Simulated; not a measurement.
# CsLa4: a trial structure relaxed

Where does this trial cell of CsLa4 go when cell and atoms are let free?

Program: an electronic-structure code. Level of theory: DFT PBE, scalar-relativistic, plane waves, PAW. These are calculated values, not measurements.

## Step 1: The starting structure

The structure is cubic, space group Pm-3m (No. 221). Conventional cell: a = 5.647 Å, b = 5.647 Å, c = 5.647 Å, α = 90.00°, β = 90.00°, γ = 90.00°. Cs (site symmetry m-3m) has 6 La at 2.82 Å as nearest neighbours. La (site symmetry 4/mmm) has 2 Cs at 2.82 Å as nearest neighbours. Around La (site symmetry m-3m) lie 12 La at 3.99 Å.

Coordinates:

```cif
data_structure
_symmetry_space_group_name_H-M 'P 1'
_symmetry_Int_Tables_number 1
_cell_length_a 5.6473
_cell_length_b 5.6473
_cell_length_c 5.6473
_cell_angle_alpha 90.000
_cell_angle_beta 90.000
_cell_angle_gamma 90.000
_cell_volume 180.11
loop_
_atom_site_label
_atom_site_type_symbol
_atom_site_fract_x
_atom_site_fract_y
_atom_site_fract_z
_atom_site_occupancy
Cs1 Cs 0.50000 0.50000 0.50000 1
La1 La 0.00000 0.50000 0.50000 1
La2 La 0.50000 0.00000 0.50000 1
La3 La 0.50000 0.50000 0.00000 1
La4 La 0.00000 0.00000 0.00000 1
```

A structure generator made this guess: random cell by space group and Wyckoff sites (Pm-3m, No. 221). The dimensions are guesses.

## Step 2: The guess as it stands, on a coarse mesh

Input file input.yaml:

```yaml
crystal:
  lattice:
    - [5.64732179, 0.0, 0.0]
    - [0.0, 5.64732179, 0.0]
    - [0.0, 0.0, 5.64732179]
  atoms:
    - { symbol: Cs, position: [0.5, 0.5, 0.5] }
    - { symbol: La, position: [0.0, 0.5, 0.5] }
    - { symbol: La, position: [0.5, 0.0, 0.5] }
    - { symbol: La, position: [0.5, 0.5, 0.0] }
    - { symbol: La, position: [0.0, 0.0, 0.0] }
basis:
  ecutwfc: 420
kpoints:
  mp_grid: { grid: [4, 4, 4] }
hamiltonian:
  xc: pbe
scf:
  occupations: { method: gaussian, width: 0.1 }
  lower_state_search: "off"
output:
  forces: true
  stress: true
  eigenvalues: true
```

On the command line:

```bash
$ dft run input.yaml --threads 1 --pin off --max-ram 2560MiB --backend cpu --events-out ev --progress --plain --runs-dir out
```

The program printed, cut to the lines that bear on the results:

```text
Warning: RAYON_NUM_THREADS=1 ignored (pool sized by the plan → 1); use --threads N
[...]
Pseudopotentials: kind: paw
Pseudopotential: Cs, paw, valence charge 9, recommended cutoff 420 eV (normal), Cs.paw
Pseudopotential: La, paw, valence charge 11, recommended cutoff 420 eV (normal), La.paw
Functional definition: PBE
[...]
Crystal: 5 atoms, lattice volume = 180.106 Å³
Basis set: ecut = 420 eV, 3575 PW (Γ), exchange–correlation on 80×80×80 points (8 copies of the dense FFT grid, shifted against one another)
Bands: 32, of which v1, the nominal top of the filled ones, is band 27 counted from 1 (26 counted from 0)
Symmetry: 48 space group operations
Space group: Pm-3m (ITA 221), of the structure as read, at distance tolerance 5.6e-5 Å
k-points: 10 of 64
[...]
SCF iter   1: F=—  HF=-30667.336601 eV  |F-HF|=—  |Δ(HF+E_count)|=         —  Δρ=2.54e-2  dr2=5.95e0  ethr=1.77e-3  ⟨swp⟩=9.8  Hψ=2077  notcnv=0
[...]
SCF iter   8: F=-30666.389842 eV  HF=-30666.389842 eV  |F-HF|=6.65e-9  |Δ(HF+E_count)|=   5.79e-7  Δρ=5.53e-6  dr2=5.60e-8  ethr=1.89e-10  ⟨swp⟩=14.9  Hψ=2645  notcnv=0
[...]
SCF converged after 8 iterations
Free energy (F): -30666.389842 eV
[...]
E sigma→0 (E₀):  -30666.370385 eV
Entropy (-TS):   -0.038915 eV (-7.783 meV/atom)
Fermi energy:    11.120025 eV
[...]
--- Forces (eV/Å), atoms counted from 1 ---
  atom   1  Cs     0.00000000     0.00000000     0.00000000
  atom   2  La     0.00000000    -0.00000000    -0.00000000
  atom   3  La     0.00000000     0.00000000    -0.00000000
  atom   4  La     0.00000000     0.00000000     0.00000000
  atom   5  La    -0.00000000     0.00000000    -0.00000000
[...]
--- Stress (GPa, compression-positive) ---
        7.835739       0.000000       0.000000
        0.000000       7.835739       0.000000
        0.000000       0.000000       7.835739
  P = ⅓ Tr σ = 7.8357 GPa (78.357 kbar)
--- Band table (eV; the first three rows and the last of 10) ---
[...]
```

It took 5.3 s on 1 thread of Arm Neoverse V2, shared host; peak memory 0.42 GiB.

The probe gives pressure 7.8 GPa, largest force 0.00 eV/Å, gap on this mesh none (metal). A cheap, loose relaxation comes first.

## Step 3: Rough relaxation on the coarse mesh

Changes to input.yaml since step 2:

```diff
@@ -24 +24,6 @@
   eigenvalues: true
+relax:
+  adjacent_minimum: "off"
+  f_tol: 0.04
+  max_steps: 70
+  cell: { stress_tol: 0.4 }
```

On the command line:

```bash
$ dft run input.yaml --threads 1 --pin off --max-ram 2560MiB --backend cpu --events-out ev --progress --plain --runs-dir out
```

The program printed:

```text
Warning: RAYON_NUM_THREADS=1 ignored (pool sized by the plan → 1); use --threads N
Engine: dft, aarch64-unknown-linux-gnu
[... 4 set-up lines as earlier in the session ...]
  parameter kappa = 0.804
  parameter beta = 0.06672455060314922
  exchange = pbe_x(kappa = kappa, mu = beta*pi^2/3)
  correlation = pbe_c(beta = beta)
Crystal: 5 atoms, lattice volume = 180.106 Å³
Basis set: ecut = 420 eV, 3575 PW (Γ), exchange–correlation on 80×80×80 points (8 copies of the dense FFT grid, shifted against one another)
Bands: 32, of which v1, the nominal top of the filled ones, is band 27 counted from 1 (26 counted from 0)
[... 2 set-up lines as earlier in the session ...]
k-points: 10 of 64
Non-local potential: Cs, projectors of the file, l = 0: 3, l = 1: 2, l = 2: 2, l = 3: 2
Non-local potential: La, projectors of the file, l = 0: 3, l = 1: 2, l = 2: 2, l = 3: 3
PAW form: soft (Blöchl's): semilocal exchange-correlation on the pseudo side does not see the compensation charge
PAW one-centre angular grid: Cs, 194 points (default); XC on 64 Gauss nodes
PAW one-centre angular grid: La, 590 points (default); XC on 64 Gauss nodes
Initial density: superposition of atomic densities (neutral atoms: chi_scale 0, normalization atom), corrected by the library's trained network
Initial wavefunctions: pseudopotential atomic-orbital guess
Functional: x = pbe(κ = 0.804, μ = 0.2195149727645171), c = pbe(β = 0.06672455060314922)
SCF iter   1: F=—  HF=-30667.336620 eV  |F-HF|=—  |Δ(HF+E_count)|=         —  Δρ=2.54e-2  dr2=5.95e0  ethr=1.77e-3  ⟨swp⟩=9.8  Hψ=2074  notcnv=0
preconditioner: auto → Kerker (q_TF=auto, 2.225 Å⁻¹)  [metal: Δε(μ)=0.059 eV  Ē_g=11.031 eV  σ=0.100 eV  W_gap=0.32  n_scr=26 (ndim 8)  ℏωp=17.1 eV  f_vac=0.000  D(μ)=11.08/eV (n_scr^D=92)]
SCF iter   2: F=—  HF=-30666.525482 eV  |F-HF|=—  |Δ(HF+E_count)|=   8.11e-1  Δρ=9.66e-3  dr2=8.46e-1  ethr=1.77e-3  ⟨swp⟩=5.7  Hψ=674  notcnv=0  defer=2
SCF iter   3: F=—  HF=-30666.395570 eV  |F-HF|=—  |Δ(HF+E_count)|=   1.30e-1  Δρ=3.01e-3  dr2=2.19e-2  ethr=1.60e-3  ⟨swp⟩=6.5  Hψ=705  notcnv=0  defer=2
SCF iter   4: F=—  HF=-30666.389906 eV  |F-HF|=—  |Δ(HF+E_count)|=   5.66e-3  Δρ=8.87e-4  dr2=2.50e-3  ethr=4.13e-5  ⟨swp⟩=3.7  Hψ=735  notcnv=0  defer=2
SCF iter   5: F=—  HF=-30666.389739 eV  |F-HF|=—  |Δ(HF+E_count)|=   1.66e-4  Δρ=2.95e-4  dr2=2.05e-4  ethr=4.72e-6  ⟨swp⟩=2.1  Hψ=456  notcnv=0  defer=2
SCF iter   6: F=—  HF=-30666.389741 eV  |F-HF|=—  |Δ(HF+E_count)|=   1.43e-6  Δρ=7.63e-5  dr2=1.93e-5  ethr=3.88e-7  ⟨swp⟩=2.1  Hψ=520  notcnv=0  defer=2
SCF iter   7: F=—  HF=-30666.389843 eV  |F-HF|=—  |Δ(HF+E_count)|=   1.02e-4  Δρ=2.84e-5  dr2=3.11e-6  ethr=3.64e-8  ⟨swp⟩=2.2  Hψ=511  notcnv=0  defer=2
SCF iter   8: F=-30666.389842 eV  HF=-30666.389842 eV  |F-HF|=7.20e-9  |Δ(HF+E_count)|=   5.80e-7  Δρ=5.59e-6  dr2=5.79e-8  ethr=1.89e-10  ⟨swp⟩=14.9  Hψ=2651  notcnv=0
SCF 1 converged in 8 iterations: F = -30666.389842 eV  dr2 = 5.79e-8
relax step   1: F+E_penalty+E_count = -30666.38984214 eV  Δ(F+E_penalty+E_count) = +0.000e0 eV  max|allowed force component| = 8.330e-29 eV/Å  Δτ_max = 0.0000 Å  P = +7.836 GPa  Ω = 180.106 Å³  (8 SCF iters, dr2 threshold 1.00e-7 eV, accepted)
Crystal: 5 atoms, lattice volume = 207.751 Å³
Basis set: ecut = 420 eV, 3959 PW (Γ), exchange–correlation on 80×80×80 points (8 copies of the dense FFT grid, shifted against one another)
Initial density: handed on by an earlier stage of this run
Initial wavefunctions: those handed on with the density
iter 1 solved again at ethr=1.10e-3 eV; its pass at ethr=3.10e-3 eV (dr2=5.81e-1 eV) is discarded
SCF iter   1: F=—  HF=-30667.178572 eV  |F-HF|=—  |Δ(HF+E_count)|=         —  Δρ=8.38e-3  dr2=6.19e-1  ethr=1.10e-3  ⟨swp⟩=1.0  Hψ=2557  notcnv=0
preconditioner: auto → Kerker (q_TF=auto, 2.173 Å⁻¹)  [metal: Δε(μ)=0.054 eV  Ē_g=4.223 eV  σ=0.100 eV  W_gap=0.29  n_scr=32 (ndim 8)  ℏωp=11.2 eV  f_vac=0.000  D(μ)=10.65/eV (n_scr^D=92)]
SCF iter   2: F=—  HF=-30667.100023 eV  |F-HF|=—  |Δ(HF+E_count)|=   7.85e-2  Δρ=3.55e-3  dr2=6.90e-2  ethr=1.10e-3  ⟨swp⟩=7.3  Hψ=979  notcnv=0
SCF iter   3: F=—  HF=-30667.088237 eV  |F-HF|=—  |Δ(HF+E_count)|=   1.18e-2  Δρ=1.49e-3  dr2=1.35e-2  ethr=1.30e-4  ⟨swp⟩=3.6  Hψ=545  notcnv=0
SCF iter   4: F=—  HF=-30667.085803 eV  |F-HF|=—  |Δ(HF+E_count)|=   2.43e-3  Δρ=4.68e-4  dr2=8.25e-4  ethr=2.54e-5  ⟨swp⟩=3.0  Hψ=602  notcnv=0
SCF iter   5: F=—  HF=-30667.085756 eV  |F-HF|=—  |Δ(HF+E_count)|=   4.68e-5  Δρ=1.51e-4  dr2=1.18e-4  ethr=1.56e-6  ⟨swp⟩=2.5  Hψ=558  notcnv=0
SCF iter   6: F=—  HF=-30667.086021 eV  |F-HF|=—  |Δ(HF+E_count)|=   2.64e-4  Δρ=5.34e-5  dr2=1.24e-5  ethr=2.23e-7  ⟨swp⟩=2.0  Hψ=410  notcnv=0
SCF iter   7: F=—  HF=-30667.086019 eV  |F-HF|=—  |Δ(HF+E_count)|=   1.65e-6  Δρ=1.47e-5  dr2=6.48e-7  ethr=2.34e-8  ⟨swp⟩=2.1  Hψ=573  notcnv=0
SCF iter   8: F=-30667.086019 eV  HF=-30667.086019 eV  |F-HF|=3.50e-9  |Δ(HF+E_count)|=   6.57e-8  Δρ=3.15e-6  dr2=2.33e-8  ethr=9.43e-10  ⟨swp⟩=13.2  Hψ=2104  notcnv=0
SCF 2 converged in 8 iterations: F = -30667.086019 eV  dr2 = 2.33e-8
relax step   2: F+E_penalty+E_count = -30667.08601901 eV  Δ(F+E_penalty+E_count) = -6.962e-1 eV  max|allowed force component| = 4.523e-30 eV/Å  Δτ_max = 0.0000 Å  P = +1.042 GPa  Ω = 207.751 Å³  energy of the carried Pulay correction = -6.868e-4 eV  (8 SCF iters, dr2 threshold 5.00e-7 eV, accepted)
Crystal: 5 atoms, lattice volume = 212.756 Å³
Basis set: ecut = 420 eV, 4139 PW (Γ), exchange–correlation on 80×80×80 points (8 copies of the dense FFT grid, shifted against one another)
iter 1 solved again at ethr=1.93e-5 eV; its pass at ethr=3.10e-3 eV (dr2=1.02e-2 eV) is discarded
SCF iter   1: F=—  HF=-30667.107384 eV  |F-HF|=—  |Δ(HF+E_count)|=         —  Δρ=1.16e-3  dr2=1.23e-2  ethr=1.93e-5  ⟨swp⟩=3.2  Hψ=2368  notcnv=0
preconditioner: auto → Kerker (q_TF=auto, 2.164 Å⁻¹)  [metal: Δε(μ)=0.052 eV  Ē_g=3.830 eV  σ=0.100 eV  W_gap=0.28  n_scr=32 (ndim 8)  ℏωp=10.6 eV  f_vac=0.000  D(μ)=10.03/eV (n_scr^D=80)]
SCF iter   2: F=—  HF=-30667.105683 eV  |F-HF|=—  |Δ(HF+E_count)|=   1.70e-3  Δρ=4.96e-4  dr2=1.49e-3  ethr=1.93e-5  ⟨swp⟩=3.4  Hψ=452  notcnv=0
SCF iter   3: F=—  HF=-30667.105434 eV  |F-HF|=—  |Δ(HF+E_count)|=   2.49e-4  Δρ=1.59e-4  dr2=1.33e-4  ethr=2.81e-6  ⟨swp⟩=2.0  Hψ=448  notcnv=0
SCF iter   4: F=—  HF=-30667.105760 eV  |F-HF|=—  |Δ(HF+E_count)|=   3.26e-4  Δρ=5.30e-5  dr2=1.19e-5  ethr=2.51e-7  ⟨swp⟩=2.3  Hψ=571  notcnv=0
SCF iter   5: F=—  HF=-30667.105760 eV  |F-HF|=—  |Δ(HF+E_count)|=   5.02e-7  Δρ=1.33e-5  dr2=6.94e-7  ethr=2.24e-8  ⟨swp⟩=2.0  Hψ=378  notcnv=0
SCF iter   6: F=-30667.105760 eV  HF=-30667.105760 eV  |F-HF|=1.42e-8  |Δ(HF+E_count)|=   6.48e-9  Δρ=3.75e-6  dr2=4.82e-8  ethr=9.43e-10  ⟨swp⟩=11.6  Hψ=2063  notcnv=0
SCF 3 converged in 6 iterations: F = -30667.105760 eV  dr2 = 4.82e-8
relax step   3: F+E_penalty+E_count = -30667.10575964 eV  Δ(F+E_penalty+E_count) = -1.974e-2 eV  max|allowed force component| = 2.083e-29 eV/Å  Δτ_max = 0.0000 Å  P = +0.245 GPa  Ω = 212.756 Å³  energy of the carried Pulay correction = -8.009e-4 eV  (6 SCF iters, dr2 threshold 5.00e-7 eV, accepted)
Initial wavefunctions: pseudopotential atomic-orbital guess (no wavefunctions were taken with the density)
iter 1 solved again at ethr=6.03e-6 eV; its pass at ethr=3.10e-3 eV (dr2=3.20e-3 eV) is discarded
SCF iter   1: F=—  HF=-30667.107640 eV  |F-HF|=—  |Δ(HF+E_count)|=         —  Δρ=8.17e-5  dr2=2.01e-6  ethr=6.03e-6  ⟨swp⟩=4.3  Hψ=2909  notcnv=0
eigensolver tolerance schedule: the retry pair's looser diagonalisation over-reported the residual by 1589.80 of it (diagonalisation noise at an unbounded share of the residual, at the tolerance the schedule requests for it); recorded, not acted on — ethr = c·dr2/N_el stays at c = 1.0e-1
preconditioner: auto → Kerker (q_TF=auto, 2.164 Å⁻¹)  [metal: Δε(μ)=0.057 eV  Ē_g=3.856 eV  σ=0.100 eV  W_gap=0.31  n_scr=32 (ndim 8)  ℏωp=10.6 eV  f_vac=0.000  D(μ)=10.18/eV (n_scr^D=80)]
SCF iter   2: F=—  HF=-30667.108001 eV  |F-HF|=—  |Δ(HF+E_count)|=   3.60e-4  Δρ=4.51e-5  dr2=6.65e-7  ethr=3.79e-9  ⟨swp⟩=4.3  Hψ=919  notcnv=0
SCF iter   3: F=—  HF=-30667.108002 eV  |F-HF|=—  |Δ(HF+E_count)|=   1.76e-6  Δρ=1.63e-5  dr2=9.31e-8  ethr=1.25e-9  ⟨swp⟩=3.0  Hψ=630  notcnv=0
SCF iter   4: F=-30667.108003 eV  HF=-30667.108003 eV  |F-HF|=1.11e-9  |Δ(HF+E_count)|=   2.40e-7  Δρ=1.34e-6  dr2=3.09e-9  ethr=6.04e-12  ⟨swp⟩=9.8  Hψ=1926  notcnv=0
SCF 4 converged in 4 iterations: F = -30667.108003 eV  dr2 = 3.09e-9
relax step   4: F+E_penalty+E_count = -30667.10800253 eV  Δ(F+E_penalty+E_count) = -2.243e-3 eV  max|allowed force component| = 1.609e-29 eV/Å  Δτ_max = 0.0000 Å  P = +0.272 GPa  Ω = 212.756 Å³  stress off target by 2.72e-1 GPa  SCF on the basis re-selected at this cell (its energy is not comparable with the rows above)  (4 SCF iters)
basis re-selected at this cell: Δ(F+E_penalty+E_count) = -2.243e-3 eV, ΔP = +0.027 GPa vs the last step (what re-selecting the basis moved, of the pressure what is left beyond the Pulay correction that the steps carried, after the strain that the cell walked since its last selection, with what the two solves' SCF thresholds leave and, on support functions, any second-order correction that the steps lacked; it is no measure of the basis error at this ecutwfc). This SCF's stress stands 2.72e-1 GPa from its target on what of the cell is left free (relax.cell.stress_tol is 4.00e-1 GPa) and its largest allowed force component is 1.61e-29 eV/Å (relax.f_tol is 4.00e-2 eV/Å): within both
SCF converged after 4 iterations
Free energy (F): -30667.108003 eV
Harris-Foulkes:  -30667.108003 eV  (|F-HF|=1.11e-9)
Internal energy: -30667.057120 eV  (E = F + TS)
E sigma→0 (E₀):  -30667.082561 eV
Entropy (-TS):   -0.050883 eV (-10.177 meV/atom)
Fermi energy:    9.160461 eV
--- Per-component energies (eV) ---
  E_band       = -315.585695
  E_kinetic    = 912.018957
  E_local      = -1981.448537  (includes V_loc(G=0)·N_el)
  E_nonlocal   = 413.452230
  E_hartree    = 664.721466
  E_xc         = -728.916619
  E_vxc        = -713.669282  (∫ρ·V_xc dr)
  E_paw        = -26733.200524  (= ΣΔE_a)
  E_vpaw       = -275.381040  (= ΣTr[D̂ρ^β])
  E_aug_tail   = -0.000002  (compensation charges beyond the density's cutoff)
  E_ewald      = -3213.684091
  E_smearing   = -0.050883  (= −TS)
  E_closure    = 0.000000  (closes the sum)
  Σ components = -30667.108003   (vs F -30667.108003, Δ=0.00e0)
--- Forces (eV/Å), atoms counted from 1 ---
  atom   1  Cs     0.00000000     0.00000000    -0.00000000
  atom   2  La    -0.00000000     0.00000000    -0.00000000
  atom   3  La     0.00000000     0.00000000    -0.00000000
  atom   4  La     0.00000000     0.00000000     0.00000000
  atom   5  La    -0.00000000    -0.00000000    -0.00000000
  max |Σ_I F_I| component: 6.68e-29 eV/Å
--- Stress (GPa, compression-positive) ---
        0.272154       0.000000      -0.000000
        0.000000       0.272154      -0.000000
       -0.000000      -0.000000       0.272154
  P = ⅓ Tr σ = 0.2722 GPa (2.722 kbar)
--- Band table (eV; the first three rows and the last of 10) ---
  k-point 0: bands = ["-24.5797", "-24.1355", "-24.0584", "-24.0584", "-14.6055", "-8.6505", "-8.6505", "-8.6505", "-8.1774", "-8.1774", "-8.1774", "-7.6358", "-7.6358", "-7.6358", "-7.6050", "-7.6050", "-7.6050", "-0.6657", "-0.6657", "-0.6657", "6.3037", "7.2639", "7.2639", "7.2639", "7.9440", "7.9440", "9.2384", "9.2384", "9.8234", "9.8234", "9.8234", "9.8970"]
  k-point 1: bands = ["-24.5793", "-24.1256", "-24.0668", "-24.0583", "-14.6734", "-8.6335", "-8.6335", "-8.3420", "-8.1754", "-8.1754", "-8.1554", "-7.6435", "-7.6435", "-7.6422", "-7.6387", "-7.6194", "-7.6194", "-1.3162", "-0.6926", "-0.6926", "6.6979", "7.3688", "7.6435", "7.6435", "8.0722", "8.2529", "9.2375", "9.3446", "9.6713", "9.8253", "9.8253", "9.8661"]
  k-point 2: bands = ["-24.5788", "-24.1110", "-24.0800", "-24.0583", "-14.7381", "-8.6156", "-8.6156", "-8.1741", "-8.1741", "-8.1604", "-7.9259", "-7.7284", "-7.6463", "-7.6463", "-7.6416", "-7.6389", "-7.6389", "-1.9458", "-0.7190", "-0.7190", "7.4819", "7.5009", "7.7698", "8.2604", "8.2604", "8.7154", "9.0111", "9.2232", "9.3694", "9.3694", "9.6167", "9.8299"]
  k-point 9: bands = ["-24.5783", "-24.0803", "-24.0803", "-24.0803", "-14.9902", "-8.2321", "-8.2321", "-8.2321", "-8.0873", "-8.0873", "-7.7376", "-7.7376", "-7.7376", "-7.6197", "-7.5218", "-7.5218", "-7.5218", "-2.0765", "-2.0765", "-2.0765", "7.7491", "8.1418", "8.1418", "8.1418", "9.4841", "9.4841", "9.4841", "9.8701", "9.8701", "9.8701", "9.8845", "9.9015"]
--- Relaxed structure (3 steps of the walk, 3 accepted, 1 SCFs on fresh bases) ---
  F+E_penalty+E_count = -30667.10800253 eV   max|allowed force component| = 1.609e-29 eV/Å   (the final SCF, on the basis selected at the relaxed cell)
  cell:  # Å, volume = 212.7561 Å³
    - [5.969812078867054, 6.419766481290786e-34, -1.4123486258839729e-33]
    - [-3.3382785702712086e-33, 5.969812078867054, 6.419766481290786e-35]
    - [-1.79753461476142e-33, -4.49383653690355e-34, 5.969812078867054]
  atoms:
    - { symbol: Cs, position: [0.49999999999999994, 0.49999999999999994, 0.49999999999999994] }
    - { symbol: La, position: [-6.252293912066686e-34, 0.49999999999999994, 0.49999999999999994] }
    - { symbol: La, position: [0.49999999999999994, 1.3186656250902584e-34, 0.49999999999999994] }
    - { symbol: La, position: [0.49999999999999994, 0.49999999999999994, -9.548957974793095e-35] }
    - { symbol: La, position: [2.0575730874256452e-33, -3.6831695045630453e-34, 8.639533405765195e-35] }
```

Run time: 21 s. Hardware: 1 thread of Arm Neoverse V2, shared host; peak memory 0.45 GiB.

Step by step:

```csv
step,energy from step 1 (eV/cell),largest force component (eV/Å),pressure (GPa),volume (Å³)
1,0.0000,0.0000,7.84,180.11
2,-0.6962,0.0000,1.04,207.75
3,-0.7159,0.0000,0.25,212.76
4,-0.7182,0.0000,0.27,212.76
```

Step 1 is the start. Step 4 repeats the geometry before it on a plane-wave basis chosen anew for that cell, so its energy need not be comparable with the rows above.

|  | before | after | change |
| --- | --- | --- | --- |
| a (Å) | 5.647 | 5.970 | +5.7 % |
| b (Å) | 5.647 | 5.970 | +5.7 % |
| c (Å) | 5.647 | 5.970 | +5.7 % |
| volume (Å³/atom) | 36.02 | 42.55 | +18.1 % |
| shortest distance (Å) | 2.824 | 2.985 | +5.7 % |
| space group (0.01 Å) | Pm-3m | Pm-3m | same |

The run keeps the 48 symmetry operations of the start, so it could not have lowered the symmetry.

## Step 4: Full relaxation

The end of the coarse run is made exact in the group found at a tolerance of 0.06 Å and reduced to its primitive cell.

Input file input.yaml:

```yaml
crystal:
  lattice:
    - [5.9698120789, 0.0, 0.0]
    - [0.0, 5.9698120789, 0.0]
    - [0.0, 0.0, 5.9698120789]
  atoms:
    - { symbol: Cs, position: [0.5, 0.5, 0.5] }
    - { symbol: La, position: [0.0, 0.5, 0.5] }
    - { symbol: La, position: [0.5, 0.0, 0.5] }
    - { symbol: La, position: [0.5, 0.5, 0.0] }
    - { symbol: La, position: [0.0, 0.0, 0.0] }
basis:
  ecutwfc: 420
kpoints:
  mp_grid: { grid: [6, 6, 6] }
hamiltonian:
  xc: pbe
scf:
  occupations: { method: gaussian, width: 0.1 }
output:
  forces: true
  stress: true
  eigenvalues: true
relax:
  adjacent_minimum: "off"
  f_tol: 0.01
  max_steps: 80
  cell: { stress_tol: 0.05 }
```

On the command line:

```bash
$ dft run input.yaml --threads 1 --pin off --max-ram 2560MiB --backend cpu --events-out ev --progress --plain --runs-dir out
```

The program printed, cut to the lines that bear on the results:

```text
Warning: RAYON_NUM_THREADS=1 ignored (pool sized by the plan → 1); use --threads N
[...]
[... 4 set-up lines as earlier in the session ...]
[...]
Crystal: 5 atoms, lattice volume = 212.756 Å³
Basis set: ecut = 420 eV, 4139 PW (Γ), exchange–correlation on 80×80×80 points (8 copies of the dense FFT grid, shifted against one another)
Bands: 32, of which v1, the nominal top of the filled ones, is band 27 counted from 1 (26 counted from 0)
[... 1 set-up line as earlier in the session ...]
Space group: Pm-3m (ITA 221), of the structure as read, at distance tolerance 6.0e-5 Å
k-points: 20 of 216
[...]
SCF iter   1: F=—  HF=-30667.671666 eV  |F-HF|=—  |Δ(HF+E_count)|=         —  Δρ=1.94e-2  dr2=3.82e0  ethr=1.77e-3  ⟨swp⟩=11.4  Hψ=4344  notcnv=0
[...]
        0.040557      -0.000000       0.000000
       -0.000000       0.040557       0.000000
        0.000000       0.000000       0.040557
  P = ⅓ Tr σ = 0.0406 GPa (0.406 kbar)
--- Band table (eV; the first three rows and the last of 20) ---
[...]
--- Relaxed structure (2 steps of the walk, 2 accepted, 1 SCFs on fresh bases) ---
  F+E_penalty+E_count = -30667.10255129 eV   max|allowed force component| = 6.311e-30 eV/Å   (the final SCF, on the basis selected at the relaxed cell)
  cell:  # Å, volume = 214.0902 Å³
    - [5.982264694479287, -2.407412430484045e-35, -1.6049416203226965e-35]
    - [-2.407412430484045e-35, 5.982264694479287, -1.6049416203226965e-35]
    - [-4.81482486096809e-35, -1.6049416203226965e-35, 5.982264694479287]
  atoms:
    - { symbol: Cs, position: [0.5, 0.5, 0.5] }
    - { symbol: La, position: [-1.8650976519583035e-36, 0.5, 0.5] }
    - { symbol: La, position: [0.5, 5.208831280243908e-37, 0.5] }
    - { symbol: La, position: [0.5, 0.5, -1.680268154917395e-38] }
    - { symbol: La, position: [2.5035995508269116e-36, -5.292844687989779e-37, 1.0921743006963038e-37] }
```

Wall time 33 s (1 thread of Arm Neoverse V2, shared host); peak memory 0.49 GiB.

Step by step:

```csv
step,energy from step 1 (eV/cell),largest force component (eV/Å),pressure (GPa),volume (Å³)
1,0.0000,0.0000,0.23,212.76
2,-0.0011,0.0000,0.04,214.09
3,-0.0011,0.0000,0.04,214.09
```

Step 1 is the start. Step 3 repeats the geometry before it on a plane-wave basis chosen anew for that cell, so its energy need not be comparable with the rows above.

|  | before | after | change |
| --- | --- | --- | --- |
| a (Å) | 5.970 | 5.982 | +0.2 % |
| b (Å) | 5.970 | 5.982 | +0.2 % |
| c (Å) | 5.970 | 5.982 | +0.2 % |
| volume (Å³/atom) | 42.55 | 42.82 | +0.6 % |
| shortest distance (Å) | 2.985 | 2.991 | +0.2 % |
| space group (0.01 Å) | Pm-3m | Pm-3m | same |

Forces and stress were held to the start's 48 operations: a distortion of lower symmetry was not tested.

(Continued in part 2 of 2.)
